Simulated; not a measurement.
# Pb: the cost of one run

Program: an electronic-structure code. Level of theory: DFT LDA, scalar-relativistic, plane waves, PAW. These are calculated values, not measurements.

2 further runs of the same task are left out: 2 set aside as unsound or not needed.

## Step 1: The system as given

Symmetry: R-3m, No. 166, trigonal system. Conventional cell: a = 2.445 Å, b = 2.445 Å, c = 20.727 Å, α = 90.00°, β = 90.00°, γ = 120.00°. Around C (site symmetry 3m) lie 3 C at 1.41 Å.

Structure file:

```
CELL_PARAMETERS angstrom
1.22240 0.70576 6.90903
-1.22240 0.70576 6.90903
0.00000 -1.41151 6.90903
ATOMIC_POSITIONS crystal
C 0.91969 0.91969 0.91969
C 0.25299 0.25299 0.25299
C 0.74701 0.74701 0.74701
C 0.08031 0.08031 0.08031
```

It goes back to an entry of the Materials Project, which need not be the stable form.

This cell was relaxed beforehand with the same method: volume 8.94 Å³/atom, gap on the mesh 0.23 eV.

## Step 2: The substitution C → Pb

Pb starts from the relaxed positions of C, with all lengths scaled by 1.524, a guess from tabulated radii.

## Step 3: Probe: one point at the start (Pb)

File input.yaml:

```yaml
crystal:
  lattice:
    - [1.8627496632, 1.0754590194, 10.5282718629]
    - [-1.8627496632, 1.0754590194, 10.5282718629]
    - [0.0, -2.150918039, 10.5282718629]
  atoms:
    - { symbol: Pb, position: [0.9196872138, 0.9196872138, 0.9196872138] }
    - { symbol: Pb, position: [0.2529944418, 0.2529944418, 0.2529944418] }
    - { symbol: Pb, position: [0.7470055582, 0.7470055582, 0.7470055582] }
    - { symbol: Pb, position: [0.0803127862, 0.0803127862, 0.0803127862] }
basis:
  ecutwfc: 420
kpoints:
  mp_grid: { grid: [6, 6, 6] }
hamiltonian:
  xc: lda
scf:
  occupations: { method: gaussian, width: 0.1 }
output:
  forces: true
  stress: true
  eigenvalues: true
```

Command:

```console
$ dft run input.yaml --threads 1 --pin off --max-ram 2560MiB --backend cpu --events-out ev --progress --plain --runs-dir out
```

Q: Estimate wall time and peak memory on 1 thread of Intel Xeon Platinum 8488C (Sapphire Rapids), shared host.

About 15 s, with a peak of 0.42 GiB.
